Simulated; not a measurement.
# ThPt2Si2 (ThCr2Si2 type): from the first guess to the electronic structure, part 2 of 2

Task: find the zero-pressure cell of ThPt2Si2 (ThCr2Si2 type) and describe its electrons.

DFT PBE, scalar-relativistic, plane waves, PAW. The steps go on from the part before.

## Step 7: Stepping to 18.184 Å³/atom, shape and atoms relaxed

File input.yaml:

```yaml
crystal:
  lattice:
    - [-2.1349572699, 2.1349572699, 4.9869233953]
    - [2.1349572699, -2.1349572699, 4.9869233953]
    - [2.1349572699, 2.1349572699, -4.9869233953]
  atoms:
    - { symbol: Th, position: [0.0, 0.0, 0.0] }
    - { symbol: Pt, position: [0.75, 0.25, 0.5] }
    - { symbol: Pt, position: [0.25, 0.75, 0.5] }
    - { symbol: Si, position: [0.3806621955, 0.3806621955, 0.0] }
    - { symbol: Si, position: [0.6193378045, 0.6193378045, 0.0] }
basis:
  ecutwfc: 420
  ecutrho_ratio: 4
kpoints:
  mp_grid: { grid: [10, 10, 10] }
hamiltonian:
  xc: pbe
scf:
  occupations: { method: gaussian, width: 0.05 }
output:
  forces: true
  stress: true
  eigenvalues: true
relax:
  f_tol: 0.01
  max_steps: 40
  cell: { stress_tol: 0.1, fix: [volume] }
```

The run is started by

```console
> dft run input.yaml --threads 4 --pin off --max-ram 8192MiB --backend cpu --events-out ev --progress --plain --runs-dir out
```

Output, shortened:

```text
Warning: RAYON_NUM_THREADS=4 ignored (pool sized by the plan → 4); use --threads N
[...]
Pseudopotentials: kind: paw
Pseudopotential: Th, paw, valence charge 12, recommended cutoff 420 eV (normal), Th.paw
Pseudopotential: Pt, paw, valence charge 18, recommended cutoff 420 eV (normal), Pt.paw
Pseudopotential: Si, paw, valence charge 4, recommended cutoff 420 eV (normal), Si.paw
Functional definition: PBE
[...]
Crystal: 5 atoms, lattice volume = 90.922 Å³
[...]
    - [2.13582070913804, -2.13582070913804, 4.982892125303139]
    - [2.13582070913804, 2.13582070913804, -4.982892125303139]
  atoms:
    - { symbol: Th, position: [4.348180577657758e-21, 4.348180577657736e-21, 1.6012150217167881e-34] }
    - { symbol: Pt, position: [0.75, 0.25000000000000006, 0.5] }
    - { symbol: Pt, position: [0.25000000000000006, 0.75, 0.5] }
    - { symbol: Si, position: [0.38053204543910957, 0.38053204543910957, -1.0909347505269049e-34] }
    - { symbol: Si, position: [0.6194679545608908, 0.6194679545608908, -1.5621151194169142e-34] }
```

It took 17 s on 4 threads of Arm Neoverse V1, shared host; peak memory 0.62 GiB.

How the relaxation went:

| step | energy from step 1 (meV/atom) | largest force component (eV/Å) | pressure (GPa) | volume (Å³/atom) |
| --- | --- | --- | --- | --- |
| 1 | 0.0 | 0.019 | -0.31 | 18.184 |
| 2 | 0.0 | 0.007 | -0.28 | 18.184 |
| 3 | 0.0 | 0.007 | -0.27 | 18.184 |

Step 1 is the start. Step 3 repeats the geometry before it on a plane-wave basis chosen anew for the final cell, which leaves the energy as it was.

Read off: volume 18.184 Å³/atom, pressure -0.27 GPa, metallic.

## Step 8: Volume 18.153 Å³/atom, shape and atoms relaxed

File input.yaml:

```yaml
crystal:
  lattice:
    - [-2.1345915867, 2.1345915867, 4.9800245699]
    - [2.1345915867, -2.1345915867, 4.9800245699]
    - [2.1345915867, 2.1345915867, -4.9800245699]
  atoms:
    - { symbol: Th, position: [0.0, 0.0, 0.0] }
    - { symbol: Pt, position: [0.75, 0.25, 0.5] }
    - { symbol: Pt, position: [0.25, 0.75, 0.5] }
    - { symbol: Si, position: [0.3805320454, 0.3805320454, 0.0] }
    - { symbol: Si, position: [0.6194679546, 0.6194679546, 0.0] }
basis:
  ecutwfc: 420
  ecutrho_ratio: 4
kpoints:
  mp_grid: { grid: [10, 10, 10] }
hamiltonian:
  xc: pbe
scf:
  occupations: { method: gaussian, width: 0.05 }
output:
  forces: true
  stress: true
  eigenvalues: true
relax:
  f_tol: 0.01
  max_steps: 40
  cell: { stress_tol: 0.1, fix: [volume] }
```

The run is started by

```console
> dft run input.yaml --threads 4 --pin off --max-ram 8192MiB --backend cpu --events-out ev --progress --plain --runs-dir out
```

Output, shortened:

```text
Warning: RAYON_NUM_THREADS=4 ignored (pool sized by the plan → 4); use --threads N
[...]
Pseudopotentials: kind: paw
Pseudopotential: Th, paw, valence charge 12, recommended cutoff 420 eV (normal), Th.paw
Pseudopotential: Pt, paw, valence charge 18, recommended cutoff 420 eV (normal), Pt.paw
Pseudopotential: Si, paw, valence charge 4, recommended cutoff 420 eV (normal), Si.paw
Functional definition: PBE
[...]
Crystal: 5 atoms, lattice volume = 90.766 Å³
[...]
  cell:  # Å, volume = 90.7656 Å³
    - [-2.1345915867, 2.1345915867, 4.9800245699]
    - [2.1345915867, -2.1345915867, 4.9800245699]
    - [2.1345915867, 2.1345915867, -4.9800245699]
  atoms:
    - { symbol: Th, position: [0.0, 0.0, 0.0] }
    - { symbol: Pt, position: [0.75, 0.25, 0.49999999999999994] }
    - { symbol: Pt, position: [0.25, 0.75, 0.49999999999999994] }
    - { symbol: Si, position: [0.3805320454000001, 0.3805320454000001, 0.0] }
    - { symbol: Si, position: [0.6194679546, 0.6194679546, 0.0] }
```

It took 12 s on 4 threads of Arm Neoverse V1, shared host; peak memory 0.61 GiB.

How the relaxation went:

| step | energy from step 1 (meV/atom) | largest force component (eV/Å) | pressure (GPa) | volume (Å³/atom) |
| --- | --- | --- | --- | --- |
| 1 | 0.0 | 0.002 | 0.02 | 18.153 |
| 2 | 0.0 | 0.002 | 0.02 | 18.153 |

Step 1 is the start. Step 2 repeats the geometry before it on a plane-wave basis chosen anew for the final cell, which leaves the energy as it was. The run keeps the 16 symmetry operations that it found, so it can't reach a distortion that breaks them.

Read off: volume 18.153 Å³/atom, pressure 0.02 GPa, no gap.

## Step 9: The way to zero pressure

| step | level | mesh | relaxed | volume (Å³/atom) | pressure (GPa) |
| --- | --- | --- | --- | --- | --- |
| 2 | PBE | 6×6×6 | nothing | 19.133 | -5.93 |
| 3 | PBE | 6×6×6 | shape, atoms | 19.133 | -7.15 |
| 4 | PBE | 6×6×6 | shape, atoms | 18.221 | -0.87 |
| 5 | PBE | 6×6×6 | shape, atoms | 18.112 | 0.13 |
| 6 | PBE | 10×10×10 | shape, atoms | 18.112 | 0.36 |
| 7 | PBE | 10×10×10 | shape, atoms | 18.184 | -0.27 |
| 8 | PBE | 10×10×10 | shape, atoms | 18.153 | 0.02 |

The cell before and after:

| cell as typed | before | after | change |
| --- | --- | --- | --- |
| a (Å) | 6.221 | 5.824 | -6.4 % |
| b (Å) | 6.221 | 5.824 | -6.4 % |
| c (Å) | 6.221 | 5.824 | -6.4 % |
| α (°) | 140.73 | 136.99 | -3.74° |
| β (°) | 140.73 | 136.99 | -3.74° |
| γ (°) | 56.74 | 62.45 | +5.71° |
| volume (Å³/atom) | 19.133 | 18.153 | -5.1 % |
| shortest distance (Å) | 2.492 | 2.380 | -4.5 % |
| space group | I4/mmm | I4/mmm | same |

## Step 10: Bands and density of states at the final cell

Changes to input.yaml since step 8:

```diff
@@ -16,2 +16,9 @@
   mp_grid: { grid: [10, 10, 10] }
+  band_path:
+    path:
+      - [[0.0, 0.0, 0.0], [0.0, 0.0, 0.5], [0.25, 0.25, 0.25], [0.0, 0.5, 0.0], [0.0, 0.0, 0.0], [0.5, 0.5, -0.5], [0.29593108, 0.70406892, -0.29593108]]
+      - [[-0.29593108, 0.29593108, 0.29593108], [0.0, 0.0, 0.0]]
+      - [[0.0, 0.0, 0.5], [-0.09186215, 0.09186215, 0.5]]
+      - [[0.5, 0.5, -0.09186215], [0.5, 0.5, -0.5]]
+    npoints: 14
 hamiltonian:
@@ -20,2 +27,3 @@
   occupations: { method: gaussian, width: 0.05 }
+  n_extra_bands: 21
 output:
@@ -24,5 +32,9 @@
   eigenvalues: true
-relax:
-  f_tol: 0.01
-  max_steps: 40
-  cell: { stress_tol: 0.1, fix: [volume] }
+  populations: true
+  hubbard: { sites: [{ species: Th, l: f }] }
+  dos: { projected: true, de: 0.02, nscf_kmesh: { grid: [15, 15, 15] } }
+  bader: true
+  write_density: true
+  write_potential: true
+  elf: true
+  volumetric_format: npy
```

The run is started by

```console
> dft run input.yaml --threads 4 --pin off --max-ram 8192MiB --backend cpu --events-out ev --progress --plain --runs-dir out
```

Output:

```text
Warning: RAYON_NUM_THREADS=4 ignored (pool sized by the plan → 4); use --threads N
Th: projections on atomic orbitals take those of the free atom [Xe 4f14 5d10] 5f0 6s2 6p6 6d2 7s2, of charge +0.00 (hamiltonian.pseudopotentials.projection_atoms); the dataset's partial waves leave at most 9.8e-5 of an orbital's norm unspanned inside its sphere
scf.n_extra_bands = 21 over 28 filled bands (N_el = 56.0): the run solves 49 bands
Engine: dft, aarch64-unknown-linux-gnu
Pseudopotentials: kind: paw
Pseudopotential: Th, paw, valence charge 12, recommended cutoff 420 eV (normal), Th.paw
Pseudopotential: Pt, paw, valence charge 18, recommended cutoff 420 eV (normal), Pt.paw
Pseudopotential: Si, paw, valence charge 4, recommended cutoff 420 eV (normal), Si.paw
Functional definition: PBE
  parameter kappa = 0.804
  parameter beta = 0.06672455060314922
  exchange = pbe_x(kappa = kappa, mu = beta*pi^2/3)
  correlation = pbe_c(beta = beta)
Crystal: 5 atoms, lattice volume = 90.766 Å³
Basis set: ecut = 420 eV, 1761 PW (Γ), exchange–correlation on 80×80×80 points (8 copies of the dense FFT grid, shifted against one another)
Bands: 49, of which v1, the nominal top of the filled ones, is band 28 counted from 1 (27 counted from 0)
Symmetry: 16 space group operations
Space group: I4/mmm (ITA 139), of the structure as read, at distance tolerance 4.5e-5 Å
k-points: 102 of 1000
Non-local potential: Th, projectors of the file, l = 0: 3, l = 1: 2, l = 2: 2, l = 3: 3
Non-local potential: Pt, projectors of the file, l = 0: 3, l = 1: 2, l = 2: 2, l = 3: 1
Non-local potential: Si, projectors of the file, l = 0: 2, l = 1: 2, l = 2: 2
PAW form: soft (Blöchl's): semilocal exchange-correlation on the pseudo side does not see the compensation charge
PAW one-centre angular grid: Th, 590 points (default); XC on 64 Gauss nodes
PAW one-centre angular grid: Pt, 590 points (default); XC on 64 Gauss nodes
PAW one-centre angular grid: Si, 110 points (default); XC on 64 Gauss nodes
Initial density: superposition of atomic densities (neutral atoms: chi_scale 0, normalization atom), corrected by the library's trained network
Initial wavefunctions: pseudopotential atomic-orbital guess
Functional: x = pbe(κ = 0.804, μ = 0.2195149727645171), c = pbe(β = 0.06672455060314922)
SCF iter   1: F=—  HF=-39556.441195 eV  |F-HF|=—  |Δ(HF+E_count)|=         —  Δρ=3.78e-3  dr2=1.60e-2  ethr=1.77e-3  ⟨swp⟩=5.1  Hψ=19227  notcnv=0  defer=466
preconditioner: auto → Kerker (q_TF=auto, 2.517 Å⁻¹)  [metal: Δε(μ)=0.002 eV  Ē_g=11.149 eV  σ=0.050 eV  W_gap=0.02  n_scr=30 (ndim 8)  ℏωp=24.0 eV  f_vac=0.000  D(μ)=2.89/eV (n_scr^D=22)]
SCF iter   2: F=—  HF=-39556.441943 eV  |F-HF|=—  |Δ(HF+E_count)|=   7.48e-4  Δρ=1.97e-3  dr2=4.75e-3  ethr=2.86e-5  ⟨swp⟩=1.8  Hψ=6192  notcnv=0  defer=852
SCF iter   3: F=—  HF=-39556.441781 eV  |F-HF|=—  |Δ(HF+E_count)|=   1.62e-4  Δρ=2.78e-4  dr2=1.82e-4  ethr=8.49e-6  ⟨swp⟩=2.2  Hψ=4603  notcnv=0  defer=852
SCF iter   4: F=—  HF=-39556.441752 eV  |F-HF|=—  |Δ(HF+E_count)|=   2.85e-5  Δρ=7.61e-5  dr2=6.95e-6  ethr=3.26e-7  ⟨swp⟩=2.0  Hψ=5020  notcnv=0  defer=852
SCF iter   5: F=—  HF=-39556.441752 eV  |F-HF|=—  |Δ(HF+E_count)|=   1.09e-7  Δρ=1.30e-5  dr2=2.54e-7  ethr=1.24e-8  ⟨swp⟩=2.0  Hψ=5248  notcnv=0  defer=852
SCF iter   6: F=-39556.441752 eV  HF=-39556.441752 eV  |F-HF|=3.06e-9  |Δ(HF+E_count)|=   2.19e-8  Δρ=3.23e-6  dr2=1.29e-8  ethr=1.79e-10  ⟨swp⟩=14.1  Hψ=35543  notcnv=0
SCF 1 converged in 6 iterations: F = -39556.441752 eV  dr2 = 1.29e-8
NSCF: frozen V_eff on 130 k-points
NSCF: frozen V_eff on 288 k-points
SCF converged after 6 iterations
Free energy (F): -39556.441752 eV
Harris-Foulkes:  -39556.441752 eV  (|F-HF|=3.06e-9)
Internal energy: -39556.438146 eV  (E = F + TS)
E sigma→0 (E₀):  -39556.439949 eV
Entropy (-TS):   -0.003606 eV (-0.721 meV/atom)
Fermi energy:    16.843183 eV
--- Per-component energies (eV) ---
  E_band       = -412.517404
  E_kinetic    = 1588.238182
  E_local      = -5140.620648  (includes V_loc(G=0)·N_el)
  E_nonlocal   = 604.547161
  E_hartree    = 2023.363757
  E_xc         = -1027.331446
  E_vxc        = -882.849849  (∫ρ·V_xc dr)
  E_paw        = -31981.635608  (= ΣΔE_a)
  E_vpaw       = -628.559620  (= ΣTr[D̂ρ^β])
  E_aug_tail   = 0.000386  (compensation charges beyond the density's cutoff)
  E_ewald      = -5622.999930
  E_smearing   = -0.003606  (= −TS)
  E_closure    = 0.000000  (closes the sum)
  Σ components = -39556.441752   (vs F -39556.441752, Δ=0.00e0)
--- Forces (eV/Å), atoms counted from 1 ---
  atom   1  Th    -0.00000000     0.00000000     0.00000000
  atom   2  Pt     0.00000000     0.00000000    -0.00000000
  atom   3  Pt    -0.00000000    -0.00000000     0.00000000
  atom   4  Si     0.00000000     0.00000000     0.00228013
  atom   5  Si    -0.00000000    -0.00000000    -0.00228013
  max |Σ_I F_I| component: 2.08e-17 eV/Å
--- Stress (GPa, compression-positive) ---
        0.001029      -0.000000       0.000000
       -0.000000       0.001029      -0.000000
        0.000000      -0.000000       0.044293
  P = ⅓ Tr σ = 0.0155 GPa (0.155 kbar)
--- Band table (eV; the first three rows and the last of 102) ---
  k-point 0: bands = ["-81.9636", "-81.9574", "-36.2497", "-36.2497", "-36.2241", "-36.2059", "-36.1598", "-36.1598", "-22.8328", "-0.8653", "-0.6962", "-0.6962", "5.3829", "8.5324", "9.8293", "11.4196", "11.5598", "11.5598", "13.3551", "13.3551", "13.3790", "13.9892", "14.0444", "14.4933", "14.7931", "14.7931", "15.3940", "15.8118", "17.0688", "17.0688", "18.1502", "18.7448", "19.1174", "19.2432", "19.2868", "19.2868", "20.3359", "20.5579", "20.6711", "20.6711", "20.7934", "23.0623", "23.0623", "23.3389", "25.3740", "25.3740", "26.1186", "26.4256", "26.4256"]
  k-point 1: bands = ["-81.9633", "-81.9577", "-36.2507", "-36.2404", "-36.2233", "-36.2068", "-36.1694", "-36.1590", "-22.8311", "-0.8602", "-0.7437", "-0.7216", "5.6119", "8.5900", "10.0073", "11.1968", "11.6583", "11.6825", "12.8999", "12.9288", "13.4858", "13.9312", "14.1771", "14.2179", "14.2962", "15.1288", "15.3906", "16.1062", "16.6607", "17.3577", "18.4419", "18.7864", "19.1313", "19.1783", "19.2236", "19.2723", "20.1803", "20.7367", "20.7496", "21.0373", "21.6936", "21.9633", "23.2758", "24.0834", "24.2614", "25.5024", "25.5511", "26.6037", "26.9201"]
  k-point 2: bands = ["-81.9625", "-81.9584", "-36.2532", "-36.2209", "-36.2159", "-36.2090", "-36.1946", "-36.1570", "-22.8268", "-0.8472", "-0.8470", "-0.7874", "6.1892", "8.7333", "10.1666", "11.0136", "11.8861", "11.9521", "12.0219", "12.4547", "13.4238", "13.7085", "13.7752", "13.8721", "14.1625", "15.4496", "15.5970", "16.2735", "16.3042", "17.9546", "18.8707", "18.8808", "19.0426", "19.0703", "19.0922", "19.1811", "20.2714", "20.8196", "21.0252", "21.1207", "21.7016", "22.0966", "23.2271", "23.8091", "24.2975", "25.3976", "26.2911", "26.8257", "27.1019"]
  k-point 101: bands = ["-81.9636", "-81.9574", "-36.2497", "-36.2497", "-36.2244", "-36.2059", "-36.1598", "-36.1598", "-22.8309", "-0.9979", "-0.6841", "-0.6841", "6.7288", "7.0421", "10.3719", "11.2537", "11.2537", "11.4499", "12.3429", "12.4303", "12.9700", "12.9700", "14.5003", "15.5825", "15.5825", "15.8115", "16.4068", "17.2230", "18.0965", "18.3709", "18.3709", "18.6330", "18.6979", "19.0030", "19.6847", "19.6847", "19.7548", "20.3744", "20.3744", "20.5643", "21.2390", "21.2390", "21.6008", "22.1463", "22.5132", "22.5132", "23.6961", "25.0261", "29.2183"]
--- Löwdin populations: 5 sites ---
  site symbol       q [e]
     0     Th     11.9447
     1     Pt     17.6409
     2     Pt     17.6409
     3     Si      4.1750
     4     Si      4.1750
  spilling = 0.007561 (of n_electrons = 56.000000)
--- Bader charges: 5 sites ---
  site symbol  charge [e]  shift [e]
     0     Th      1.8336     0.0000
     1     Pt     -1.1905     0.0036
     2     Pt     -1.1905     0.0036
     3     Si      0.2737     0.0036
     4     Si      0.2737     0.0036
  estimated error of the sums over rays = 8.2e-4 e
--- Occupation matrices: 1 shell (Löwdin-built; ε = 2.00e-2, provisional) ---
  Th0 f_5F: site group D4h (4/mmm)
  Th0 f_5F -      Tr n = 0.2813  λ = 0.025 0.025 0.027 0.030 0.054 0.054 0.066  [4× z3 0.25 Eu(0.50) | 3× z(x2-y2) 0.33 Eu(0.67)]
  Tr n, λ and their labels are of the run-group-symmetrised matrices; stabiliser: 32 of 32 elements of G0×{1,Θ} (closed), max defect 2.2e-16 at τ = 4.2e-3
```

Wall time 39 s (4 threads of Arm Neoverse V1, shared host); peak memory 0.97 GiB.

Result: volume 18.153 Å³/atom, pressure 0.02 GPa, a metal on this mesh.

Levels next to the Fermi level at the named points, in eV from the Fermi level:

| point | filled | empty |
| --- | --- | --- |
| Γ | -2.05 -1.45 -1.03 | 0.23 0.23 1.31 |
| X | -1.42 -0.59 -0.56 | 1.36 1.53 1.81 |
| P | -1.76 -0.57 -0.57 | 1.56 1.64 1.64 |
| N | -3.26 -2.25 -0.94 | 0.50 1.33 1.37 |
| M | -1.26 -1.03 -0.44 | 0.38 1.25 1.53 |
| S | -1.17 -0.76 -0.28 | 1.44 1.48 1.93 |
| S0 | -1.17 -0.76 -0.28 | 1.44 1.48 1.93 |
| R | -1.53 -0.58 -0.36 | 1.39 1.62 1.77 |
| G | -1.53 -0.58 -0.36 | 1.39 1.62 1.77 |

Bands that cross the Fermi level on the path (counted from 0), with the number of crossings: 27: 5, 28: 5.

The density of states, summed over windows 1 eV wide (Fermi level at zero):

| from | to | total | Pt 5d | Th 5f | Si 3p | Th 6d |
| --- | --- | --- | --- | --- | --- | --- |
| -7 | -6 | 1.89 | 0.73 | 0.01 | 0.60 | 0.12 |
| -6 | -5 | 3.77 | 2.21 | 0.03 | 0.93 | 0.22 |
| -5 | -4 | 6.43 | 4.46 | 0.06 | 1.13 | 0.38 |
| -4 | -3 | 6.99 | 5.59 | 0.09 | 0.67 | 0.30 |
| -3 | -2 | 2.96 | 2.07 | 0.05 | 0.38 | 0.19 |
| -2 | -1 | 2.45 | 0.70 | 0.09 | 0.71 | 0.59 |
| -1 | 0 | 3.39 | 1.47 | 0.19 | 0.72 | 0.70 |
| 0 | 1 | 2.00 | 0.47 | 0.44 | 0.41 | 0.45 |
| 1 | 2 | 4.82 | 0.34 | 2.92 | 0.29 | 0.71 |
| 2 | 3 | 9.85 | 0.27 | 8.04 | 0.21 | 0.88 |
| 3 | 4 | 4.07 | 0.21 | 1.19 | 0.35 | 1.35 |
| 4 | 5 | 4.33 | 0.32 | 0.43 | 0.92 | 1.50 |
| 5 | 6 | 3.74 | 0.19 | 0.21 | 1.17 | 0.89 |

Below -7 eV the file holds 3.4 more states, down to its end at -10 eV.

The projection uses the shells of the potentials' files: it has no valence p orbitals on Th, Pt, so such weight is missing from the shares.

Axes a, b and c in the maps are those of this run's conventional cell (a, b, c = 4.269, 4.269, 9.960 Å).

Density in a lattice plane of the grid's cell (edges 4.27 and 9.96 Å, at 0.000 of the third edge), which holds Th and Pt and Si.

Ten even steps from '0' (0.08 e/Å³) to '9' (11.80 e/Å³):
```
1100000001
0000000000
0000000000
0000353000
0001696100
0000353000
0000000000
0000000000
0000000000
0000000000
0000000000
0000000000
0000000000
0000353000
0001696100
0000353000
0000000000
0000000000
1100000001
0010000010
```
Columns run along the first of these edges and rows up along the second, over one cell in 10 and 20 even steps from the bottom left corner. Atoms in the plane (fractional): Th at (0.00, 0.00), Pt at (0.50, 0.75), Pt at (0.50, 0.25), Si at (0.00, 0.38), Si at (0.00, 0.62).

ELF in the same plane.

Values, 12 rows by 6 columns:
```
0.82 0.62 0.20 0.34 0.20 0.62
0.07 0.20 0.35 0.46 0.35 0.20
0.30 0.32 0.53 0.67 0.53 0.32
0.22 0.66 0.33 0.46 0.33 0.66
0.29 0.59 0.48 0.34 0.48 0.59
0.84 0.69 0.30 0.13 0.30 0.69
0.29 0.59 0.48 0.34 0.48 0.59
0.22 0.66 0.33 0.46 0.33 0.66
0.30 0.32 0.53 0.67 0.53 0.32
0.07 0.20 0.35 0.46 0.35 0.20
0.82 0.62 0.20 0.34 0.20 0.62
0.03 0.77 0.17 0.13 0.17 0.77
```
Columns run along the first of these edges and rows up along the second, over one cell in 6 and 12 even steps from the bottom left corner. Atoms in the plane (fractional): Th at (0.00, 0.00), Pt at (0.50, 0.75), Pt at (0.50, 0.25), Si at (0.00, 0.38), Si at (0.00, 0.62).

Both are smooth fields of the valence electrons: close to the nuclei they are not physical.

Maxima of ELF outside the ion cores: 0.84 on the Si–Si line, 1.2 Å from Si; 0.70 on the Si–Pt line, 0.8 Å from Si.

## Step 11: Outcome

The summary covers parts 1 to 2. Changes of volume or cell count from the first structure of part 1.

| quantity | value |
| --- | --- |
| space group | I4/mmm (No. 139) |
| conventional cell | a = 4.269 Å, b = 4.269 Å, c = 9.960 Å, α = 90.00°, β = 90.00°, γ = 90.00° |
| volume | 18.153 Å³/atom |
| pressure | 0.02 GPa |
| gap | none (metal) |
| states at the Fermi level | 2.3 per eV per cell |
| Bader charges | Th +1.83; Pt -1.19; Si +0.27 e |
| highest ELF outside the cores | 0.84, about 1.2 Å from Si |

**Reading.** From the first run shown, the volume went from 19.13 to 18.15 Å³/atom (-5.1 %) in 7 runs, where the pressure is zero within 0.02 GPa. Relaxing shape and atoms at fixed volume gained 68 meV/atom in step 3. There is no gap at this level of theory; the largest share of the states at the Fermi level is Pt 5d (34 % of the projected weight, then Si 3p with 23 %). Th gives up the most charge, +1.83 e by Bader's partition. Spin–orbit coupling is left out, though the cell holds Th; in elements this heavy it can shift levels and gaps by tenths of an eV.
